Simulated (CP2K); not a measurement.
# How the settings of CP2K move a run on In$_{2}$AsN

Simulated with CP2K 2026.2. This is a test of settings. The cell was built from a prototype and was relaxed with r2SCAN in plane waves (unnamed code). It may be hypothetical. All runs are without spin polarisation.

Space group P3m1 (No. 156), trigonal; conventional cell a = 3.886 Å, c = 6.572 Å, 21.48 Å³ an atom. N has 4 In at 2.17–2.31 Å; As has 4 In at 2.54–2.65 Å; In has 1 N at 2.17 Å and 3 As at 2.54 Å; In has 3 N at 2.31 Å and 1 As at 2.65 Å.

The base run uses PBE in the SZV-MOLOPT-SR basis.

```
&GLOBAL
 PROJECT run
 RUN_TYPE ENERGY_FORCE
 PRINT_LEVEL LOW
&END GLOBAL
&FORCE_EVAL
 METHOD QS
 STRESS_TENSOR ANALYTICAL
 &DFT
  BASIS_SET_FILE_NAME BASIS_MOLOPT
  POTENTIAL_FILE_NAME GTH_POTENTIALS
  &QS
   EXTRAPOLATION USE_GUESS
  &END QS
  &MGRID
   CUTOFF 500
   REL_CUTOFF 50
  &END MGRID
  &XC
   &XC_FUNCTIONAL PBE
   &END XC_FUNCTIONAL
  &END XC
  &KPOINTS
   SCHEME MONKHORST-PACK 5 5 3
   SYMMETRY F
   FULL_GRID F
  &END KPOINTS
  &SCF
   ADDED_MOS 10
   EPS_SCF 1e-6
   MAX_SCF 80
   &DIAGONALIZATION
   &END DIAGONALIZATION
   &MIXING
    METHOD BROYDEN_MIXING
    ALPHA 0.3
   &END MIXING
   &SMEAR
    METHOD FERMI_DIRAC
    ELECTRONIC_TEMPERATURE [K] 232
   &END SMEAR
   &PRINT
    &ITERATION_INFO
    &END ITERATION_INFO
   &END PRINT
  &END SCF
  &PRINT
   &BAND_STRUCTURE
    FILE_NAME bands.bs
    ADDED_MOS 6
    &KPOINT_SET
     UNITS B_VECTOR
     SPECIAL_POINT 0.00000000 0.00000000 0.00000000
     NPOINTS 0
    &END KPOINT_SET
    &KPOINT_SET
     UNITS B_VECTOR
     SPECIAL_POINT 0.50000000 0.00000000 0.00000000
     NPOINTS 0
    &END KPOINT_SET
    &KPOINT_SET
     UNITS B_VECTOR
     SPECIAL_POINT 0.33333333 0.33333333 0.00000000
     NPOINTS 0
    &END KPOINT_SET
    &KPOINT_SET
     UNITS B_VECTOR
     SPECIAL_POINT 0.00000000 0.00000000 0.50000000
     NPOINTS 0
    &END KPOINT_SET
    &KPOINT_SET
     UNITS B_VECTOR
     SPECIAL_POINT 0.50000000 0.00000000 0.50000000
     NPOINTS 0
    &END KPOINT_SET
    &KPOINT_SET
     UNITS B_VECTOR
     SPECIAL_POINT 0.33333333 0.33333333 0.50000000
     NPOINTS 0
    &END KPOINT_SET
    &KPOINT_SET
     UNITS B_VECTOR
     SPECIAL_POINT 0.10000000 0.10000000 0.00000000
     NPOINTS 0
    &END KPOINT_SET
   &END BAND_STRUCTURE
  &END PRINT
 &END DFT
 &SUBSYS
  &CELL
   A 3.88572936 0.00000000 0.00000000
   B -1.94286468 3.36514034 0.00000000
   C 0.00000000 0.00000000 6.57232456
  &END CELL
  &COORD
   SCALED
   N 0.66666667 0.33333333 0.00191610
   As 0.33333333 0.66666667 0.48987055
   In 0.66666667 0.33333333 0.67230889
   In 0.33333333 0.66666667 0.08590445
  &END COORD
  &KIND N
   BASIS_SET SZV-MOLOPT-SR-GTH
   POTENTIAL GTH-PBE
  &END KIND
  &KIND As
   BASIS_SET SZV-MOLOPT-SR-GTH
   POTENTIAL GTH-PBE
  &END KIND
  &KIND In
   BASIS_SET SZV-MOLOPT-SR-GTH
   POTENTIAL GTH-PBE
  &END KIND
 &END SUBSYS
 &PRINT
  &STRESS_TENSOR
  &END STRESS_TENSOR
  &FORCES
  &END FORCES
 &END PRINT
&END FORCE_EVAL
```

Command: `cp2k.psmp -i run.inp`. It took 7.7 s on 2 threads of Arm Neoverse V2, on a shared host, peak memory 0.29 GiB.

It converged with no gap (an overlap of 0.20 eV at the points read) and a pressure of 7.11 GPa (positive in compression). Pressures on CP2K's grid carry noise of some tenths of a GPa.

Each further run moved one setting: KPOINTS (Monkhorst-Pack mesh); ELECTRONIC_TEMPERATURE (smearing temperature in K); REL_CUTOFF (grid cutoff relative to the Gaussians, in Ry); ALPHA (mixing weight). Changes are from the base run, which isn't itself converged in every setting; energies of another Hamiltonian, functional, basis or charge aren't compared, and those at a high electronic temperature are mostly its entropy term. CP2K's gap is over the listed points.

```csv
setting,how it ended,gap change (eV),energy change (meV/atom),pressure change (GPa),time (s)
KPOINTS = 3x3x3,converged,0.20,71.7,0.94,7.5
ELECTRONIC_TEMPERATURE = 50,converged,-0.02,0.3,-0.02,7.2
REL_CUTOFF = 80,converged,0.00,0.0,0.00,9.5
ELECTRONIC_TEMPERATURE = 1000,converged,0.04,-2.4,0.05,7.2
ALPHA = 0.6,converged,0.00,0.0,0.00,7.2
ALPHA = 1.5 (poor on purpose),converged,0.00,0.0,0.00,7.7
```

REL_CUTOFF = 80 changes nothing that matters here. ALPHA = 0.6 changes nothing that matters here. ALPHA = 1.5 changes nothing that matters here.

No spin-orbit coupling is included; it can move band edges with weight on the heavy atoms by tenths of an eV.
